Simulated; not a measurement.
**Al2Si: a trial structure relaxed**

Aim: relax a trial structure of Al2Si and see where it ends, then test the end with a random kick.

Program: an electronic-structure code. Level of theory: DFT PBE, scalar-relativistic, plane waves, PAW. These are calculated values, not measurements.

### Step 1. Starting point

It takes space group F-43m (No. 216, cubic). The conventional cell has a = 6.084 Å, b = 6.084 Å, c = 6.084 Å, α = 90.00°, β = 90.00°, γ = 90.00°. Al (site symmetry -43m) has 4 Al at 2.63 Å as nearest neighbours. Around Al (site symmetry -43m) lie 4 Si at 2.63 Å and 4 Al at 2.63 Å. Si (site symmetry -43m) is surrounded by 4 Al at 2.63 Å.

Structure file:

```cif
data_structure
_symmetry_space_group_name_H-M 'F-43m'
_symmetry_Int_Tables_number 216
_cell_length_a 6.0837
_cell_length_b 6.0837
_cell_length_c 6.0837
_cell_angle_alpha 90.000
_cell_angle_beta 90.000
_cell_angle_gamma 90.000
_cell_volume 225.16
loop_
_atom_site_label
_atom_site_type_symbol
_atom_site_symmetry_multiplicity
_atom_site_Wyckoff_symbol
_atom_site_fract_x
_atom_site_fract_y
_atom_site_fract_z
_atom_site_occupancy
Al1 Al 4 d 0.25000 0.25000 0.75000 1
Al2 Al 4 b 0.50000 0.00000 0.00000 1
Si1 Si 4 c 0.25000 0.25000 0.25000 1
```

The cell is invented: random cell by space group and Wyckoff sites (F-43m, No. 216). Lengths come from tabulated atomic sizes and are only a guess.

### Step 2. Probe: one point on a coarse mesh

input.yaml reads:

```yaml
crystal:
  lattice:
    - [0.0, 3.04183382, 3.04183382]
    - [3.04183382, 0.0, 3.04183382]
    - [3.04183382, 3.04183382, 0.0]
  atoms:
    - { symbol: Al, position: [0.25, 0.25, 0.25] }
    - { symbol: Al, position: [0.5, 0.5, 0.5] }
    - { symbol: Si, position: [0.75, 0.75, 0.75] }
basis:
  ecutwfc: 420
kpoints:
  mp_grid: { grid: [6, 6, 6] }
hamiltonian:
  xc: pbe
scf:
  occupations: { method: gaussian, width: 0.1 }
  lower_state_search: "off"
output:
  forces: true
  stress: true
  eigenvalues: true
```

Command:

```bash
$ dft run input.yaml --threads 1 --pin off --max-ram 2048MiB --backend cpu --events-out ev --progress --plain --runs-dir out
```

Standard output (excerpt; [...] marks lines left out):

```text
Warning: RAYON_NUM_THREADS=1 ignored (pool sized by the plan → 1); use --threads N
[...]
Pseudopotentials: kind: paw
Pseudopotential: Al, paw, valence charge 3, recommended cutoff 420 eV (normal), Al.paw
Pseudopotential: Si, paw, valence charge 4, recommended cutoff 420 eV (normal), Si.paw
Functional definition: PBE
[...]
Crystal: 3 atoms, lattice volume = 56.291 Å³
Basis set: ecut = 420 eV, 1067 PW (Γ), exchange–correlation on 60×60×60 points (8 copies of the dense FFT grid, shifted against one another)
Bands: 9, of which v1, the nominal top of the filled ones, is band 5 counted from 1 (4 counted from 0)
Symmetry: 24 space group operations
Space group: F-43m (ITA 216), of the structure as read, at distance tolerance 3.8e-5 Å
[...]
SCF converged after 6 iterations
Free energy (F): -1709.979642 eV
[...]
E sigma→0 (E₀):  -1709.975941 eV
Entropy (-TS):   -0.007403 eV (-2.468 meV/atom)
Fermi energy:    6.942731 eV
[...]
--- Forces (eV/Å), atoms counted from 1 ---
  atom   1  Al    -0.00000000    -0.00000000    -0.00000000
  atom   2  Al    -0.00000000     0.00000000     0.00000000
  atom   3  Si     0.00000000     0.00000000     0.00000000
[...]
--- Stress (GPa, compression-positive) ---
        0.926849      -0.000000      -0.000000
        0.000000       0.926849       0.000000
       -0.000000       0.000000       0.926849
  P = ⅓ Tr σ = 0.9268 GPa (9.268 kbar)
--- Band table (eV; the first three rows and the last of 16) ---
  k-point 0: bands = ["-4.4674", "5.8024", "5.8024", "5.8024", "6.0969", "7.3220", "7.3220", "7.3220", "11.0115"]
[...]
```

It took 0.96 s on 1 thread of Arm Neoverse V2, shared host; peak memory 0.27 GiB.

Read-out: pressure 0.9 GPa, largest force 0.00 eV/Å, gap on this mesh none (metal). A guess like this is first relaxed loosely on the coarse mesh.

### Step 3. A loose first relaxation

input.yaml, as its differences from that of step 2:

```diff
@@ -22 +22,6 @@
   eigenvalues: true
+relax:
+  adjacent_minimum: "off"
+  f_tol: 0.04
+  max_steps: 70
+  cell: { stress_tol: 0.4 }
```

Command:

```bash
$ dft run input.yaml --threads 1 --pin off --max-ram 2048MiB --backend cpu --events-out ev --progress --plain --runs-dir out
```

Standard output (excerpt; [...] marks lines left out):

```text
Warning: RAYON_NUM_THREADS=1 ignored (pool sized by the plan → 1); use --threads N
[...]
[... 4 set-up lines as earlier in the session ...]
[...]
Crystal: 3 atoms, lattice volume = 56.291 Å³
[...]
  F+E_penalty+E_count = -1709.98186482 eV   max|allowed force component| = 1.604e-16 eV/Å   (the final SCF, on the basis selected at the relaxed cell)
  cell:  # Å, volume = 57.0070 Å³
    - [-6.114446439474708e-34, 3.0546816909890833, 3.0546816909890833]
    - [3.0546816909890833, 7.133520846053826e-34, 3.0546816909890833]
    - [3.0546816909890833, 3.0546816909890833, 1.2228892878949417e-33]
  atoms:
    - { symbol: Al, position: [0.25, 0.25, 0.25] }
    - { symbol: Al, position: [0.5, 0.5, 0.5] }
    - { symbol: Si, position: [0.75, 0.75, 0.75] }
```

It took 3.4 s on 1 thread of Arm Neoverse V2, shared host; peak memory 0.29 GiB.

The steps of the relaxation:

| step | energy from step 1 (eV/cell) | largest force component (eV/Å) | pressure (GPa) | volume (Å³) |
| --- | --- | --- | --- | --- |
| 1 | 0.0000 | 0.0000 | 0.93 | 56.29 |
| 2 | -0.0020 | 0.0000 | 0.07 | 57.01 |
| 3 | -0.0022 | 0.0000 | 0.08 | 57.01 |

Step 1 is the start. Step 3 repeats the geometry before it on a plane-wave basis chosen anew for that cell, so its energy need not be comparable with the rows above.

Lengths and angles in the start's conventional setting:

|  | before | after | change |
| --- | --- | --- | --- |
| a (Å) | 6.084 | 6.109 | +0.4 % |
| b (Å) | 6.084 | 6.109 | +0.4 % |
| c (Å) | 6.084 | 6.109 | +0.4 % |
| volume (Å³/atom) | 18.76 | 19.00 | +1.3 % |
| shortest distance (Å) | 2.634 | 2.645 | +0.4 % |
| space group (0.01 Å) | F-43m | F-43m | same |

The run keeps the 24 symmetry operations of the start, so it could not have lowered the symmetry.

### Step 4. Final relaxation

The end of the coarse run is made exact in the group found at a tolerance of 0.06 Å and reduced to its primitive cell.

input.yaml reads:

```yaml
crystal:
  lattice:
    - [0.0, 3.054681691, 3.054681691]
    - [3.054681691, 0.0, 3.054681691]
    - [3.054681691, 3.054681691, 0.0]
  atoms:
    - { symbol: Al, position: [0.75, 0.75, 0.75] }
    - { symbol: Al, position: [0.5, 0.5, 0.5] }
    - { symbol: Si, position: [0.25, 0.25, 0.25] }
basis:
  ecutwfc: 420
kpoints:
  mp_grid: { grid: [14, 14, 14] }
hamiltonian:
  xc: pbe
scf:
  occupations: { method: gaussian, width: 0.1 }
output:
  forces: true
  stress: true
  eigenvalues: true
  write_density: true
  write_potential: true
  elf: true
  volumetric_format: npy
relax:
  adjacent_minimum: "off"
  f_tol: 0.01
  max_steps: 80
  cell: { stress_tol: 0.05 }
```

Command:

```bash
$ dft run input.yaml --threads 1 --pin off --max-ram 2048MiB --backend cpu --events-out ev --progress --plain --runs-dir out
```

Standard output (excerpt; [...] marks lines left out):

```text
Warning: RAYON_NUM_THREADS=1 ignored (pool sized by the plan → 1); use --threads N
[...]
[... 4 set-up lines as earlier in the session ...]
[...]
Crystal: 3 atoms, lattice volume = 57.007 Å³
[...]
  cell:  # Å, volume = 57.1677 Å³
    - [1.1209818472370299e-33, 3.057549478837906, 3.057549478837906]
    - [3.057549478837906, 8.152595252632943e-34, 3.057549478837906]
    - [3.057549478837906, 3.057549478837906, 1.7324264911845005e-33]
  atoms:
    - { symbol: Al, position: [0.7499999999999999, 0.7499999999999999, 0.7499999999999999] }
    - { symbol: Al, position: [0.49999999999999994, 0.49999999999999994, 0.49999999999999994] }
    - { symbol: Si, position: [0.24999999999999997, 0.24999999999999997, 0.24999999999999997] }
```

Run time: 19 s. Hardware: 1 thread of Arm Neoverse V2, shared host; peak memory 0.38 GiB.

The steps of the relaxation:

| step | energy from step 1 (eV/cell) | largest force component (eV/Å) | pressure (GPa) | volume (Å³) |
| --- | --- | --- | --- | --- |
| 1 | 0.0000 | 0.0000 | 0.20 | 57.01 |
| 2 | -0.0001 | 0.0000 | 0.03 | 57.17 |
| 3 | -0.0001 | 0.0000 | 0.03 | 57.17 |

Step 1 is the start. Step 3 repeats the geometry before it on a plane-wave basis chosen anew for that cell, so its energy need not be comparable with the rows above.

Lengths and angles in the start's conventional setting:

|  | before | after | change |
| --- | --- | --- | --- |
| a (Å) | 6.109 | 6.115 | +0.1 % |
| b (Å) | 6.109 | 6.115 | +0.1 % |
| c (Å) | 6.109 | 6.115 | +0.1 % |
| volume (Å³/atom) | 19.00 | 19.06 | +0.3 % |
| shortest distance (Å) | 2.645 | 2.648 | +0.1 % |
| space group (0.01 Å) | F-43m | F-43m | same |

Forces and stress were held to the start's 24 operations: a distortion of lower symmetry was not tested.

Axes a, b and c in the maps are those of this run's conventional cell (a, b, c = 6.115, 6.115, 6.115 Å).

Density in a lattice plane of the grid's cell (edges 6.12 and 6.12 Å, at 0.250 of the third edge), which holds Al and Si.

Ten even steps from '0' (0.04 e/Å³) to '9' (0.38 e/Å³):
```
223455655432222334443322
234578987543223444444432
346899899864334443234443
457984348975444421112444
458962026985444421012444
457984348975444421112444
346899899864334443234443
234578987543223444444432
223455655432222334443322
122334443322122334443322
222334443322223455655432
223444444432234578987543
334443234443346899899864
444421112444457984348975
444421012444458962026985
444421112444457984348975
334443234443346899899864
223444444432234578987543
222334443322223455655432
122334443322122334443322
```
Columns run along the first of these edges and rows up along the second, over one cell in 24 and 20 even steps from the bottom left corner. Atoms in the plane (fractional): Al at (0.25, 0.25), Al at (0.75, 0.75), Si at (0.25, 0.75), Si at (0.75, 0.25).

ELF in the same plane.

Ten even steps from ' ' (0.11) to '@' (0.75):
```
----==**##%%%%%%##**++------==++**######**++==--
==++##%%@@@@@@@@@@%%##++====**##%%%%%%%%%%##**==
++**%%@@@@######@@@@%%**++**##%%**::..--**%%##**
**##@@@@**==++==**@@@@##**##%%##..  ..  ..##%%##
**%%@@@@++++%%++++@@@@%%**##%%++  ::**--  ++%%##
**##@@@@**==++==**@@@@##**##%%##..  ..  ..##%%##
++**%%@@@@######@@@@%%**++**##%%**--..::**%%##**
==++##%%@@@@@@@@@@%%##++====**##%%%%%%%%%%##**==
----++**##%%%%%%##**++------==++**######**++==--
::::--==++******++==--::::::--==++******++==--::
----==++**######**++==------==**##%%%%%%##**++--
====**##%%%%%%%%%%##**====++##%%@@@@@@@@@@%%##++
++**##%%**::..--**%%##**++**%%@@@@######@@@@%%**
**##%%##..  ..  ..##%%##**##@@@@**==++==**@@@@##
**##%%++  ::**--  ++%%##**%%@@@@++++%%++++@@@@%%
**##%%##..  ..  ..##%%##**##@@@@**==++==**@@@@##
++**##%%**--..::**%%##**++**%%@@@@######@@@@%%**
====**##%%%%%%%%%%##**====++##%%@@@@@@@@@@%%##++
----==++**######**++==------++**##%%%%%%##**++--
::::--==++******++==--::::::--==++******++==--::
```
Columns run along the first of these edges and rows up along the second, over one cell in 24 and 20 even steps from the bottom left corner. Atoms in the plane (fractional): Al at (0.25, 0.25), Al at (0.75, 0.75), Si at (0.25, 0.75), Si at (0.75, 0.25).

Both are smooth fields of the valence electrons: close to the nuclei they are not physical.

Outside the cores ELF peaks at 0.84 on the Si–Al line, 1.0 Å from Si; 0.79 on the Al–Al line, 1.0 Å from Al.

### Step 5. Changing settings: mp_grid.grid [5, 5, 5], scf.algorithm direct_min

input.yaml reads:

```yaml
crystal:
  lattice:
    - [0.0, 3.0575494788, 3.0575494788]
    - [3.0575494788, 0.0, 3.0575494788]
    - [3.0575494788, 3.0575494788, 0.0]
  atoms:
    - { symbol: Al, position: [0.75, 0.75, 0.75] }
    - { symbol: Al, position: [0.5, 0.5, 0.5] }
    - { symbol: Si, position: [0.25, 0.25, 0.25] }
basis:
  ecutwfc: 420
kpoints:
  mp_grid: { grid: [5, 5, 5] }
hamiltonian:
  xc: pbe
scf:
  occupations: { method: gaussian, width: 0.1 }
  algorithm: direct_min
output:
  forces: true
  eigenvalues: true
  stress: true
```

Command:

```bash
$ dft run input.yaml --threads 1 --pin off --max-ram 2048MiB --backend cpu --events-out ev --progress --plain --runs-dir out
```

Standard output (excerpt; [...] marks lines left out):

```text
Warning: RAYON_NUM_THREADS=1 ignored (pool sized by the plan → 1); use --threads N
[...]
[... 4 set-up lines as earlier in the session ...]
[...]
Crystal: 3 atoms, lattice volume = 57.168 Å³
[...]
  atom   1  Al     0.00000000     0.00000000    -0.00000000
  atom   2  Al     0.00000000    -0.00000000     0.00000000
  atom   3  Si    -0.00000000     0.00000000    -0.00000000
[...]
--- Stress (GPa, compression-positive) ---
        0.396958       0.000000      -0.000000
       -0.000000       0.396958       0.000000
        0.000000       0.000000       0.396958
  P = ⅓ Tr σ = 0.3970 GPa (3.970 kbar)
--- Band table (eV; the first three rows and the last of 10) ---
  k-point 0: bands = ["-4.5166", "5.6693", "5.6693", "5.6693", "5.8416", "7.1850", "7.1850", "7.1850", "10.7455"]
[...]
```

Run time: 1.4 s. Hardware: 1 thread of Arm Neoverse V2, shared host; peak memory 0.26 GiB.

```csv
run,ending,energy change,pressure (GPa),gap (eV),force (eV/Å),cycles,time
step 4,converged,0,0.0,0.00,0.00,-,19 s
variant,converged,-46.0 meV/atom,0.4,0.00,0.00,5,1.4 s
```

Changing the k-point mesh and solver moves the energy by -46.0 meV/atom, and the pressure goes from 0.0 to 0.4 GPa. Sampling errors of the energy have no fixed sign. Of the settings changed, the mesh is the one that moves energies this far. The variant is not converged in its settings.

### Step 6. Kick test: the unmoved cell on a coarse mesh

input.yaml reads:

```yaml
crystal:
  lattice:
    - [0.0, 3.0575494788, 3.0575494788]
    - [3.0575494788, 3.0575494788, 0.0]
    - [-3.0575494788, 6.1150989577, -3.0575494788]
  atoms:
    - { symbol: Al, position: [0.125, 0.125, 0.625] }
    - { symbol: Al, position: [0.625, 0.625, 0.125] }
    - { symbol: Al, position: [0.75, 0.75, 0.75] }
    - { symbol: Al, position: [0.25, 0.25, 0.25] }
    - { symbol: Si, position: [0.375, 0.375, 0.875] }
    - { symbol: Si, position: [0.875, 0.875, 0.375] }
basis:
  ecutwfc: 420
kpoints:
  mp_grid: { grid: [6, 6, 6] }
hamiltonian:
  xc: pbe
scf:
  occupations: { method: gaussian, width: 0.2 }
  lower_state_search: "off"
output:
  forces: true
  stress: true
  eigenvalues: true
```

Command:

```bash
$ dft run input.yaml --threads 1 --pin off --max-ram 2048MiB --backend cpu --events-out ev --progress --plain --runs-dir out
```

Standard output (excerpt; [...] marks lines left out):

```text
Warning: RAYON_NUM_THREADS=1 ignored (pool sized by the plan → 1); use --threads N
[...]
[... 4 set-up lines as earlier in the session ...]
[...]
Crystal: 6 atoms, lattice volume = 114.335 Å³
[...]
  atom   6  Si     0.01363299    -0.01363299     0.01363299
[...]
--- Stress (GPa, compression-positive) ---
        0.031455      -0.152645       0.152645
       -0.152645       0.031455      -0.152645
        0.152645      -0.152645       0.031455
  P = ⅓ Tr σ = 0.0315 GPa (0.315 kbar)
--- Band table (eV; the first three rows and the last of 32) ---
  k-point 0: bands = ["-4.5175", "-2.3605", "-0.9221", "4.8864", "4.8864", "5.6635", "5.6636", "5.6685", "5.6685", "5.8437", "6.6976", "6.6976", "7.1831", "7.1831", "7.1882", "8.8412"]
[...]
```

Wall time 5.2 s (1 thread of Arm Neoverse V2, shared host); peak memory 0.32 GiB.

The cell holds 6 atoms, 2 times the relaxed one.

(Continued in part 2 of 3.)
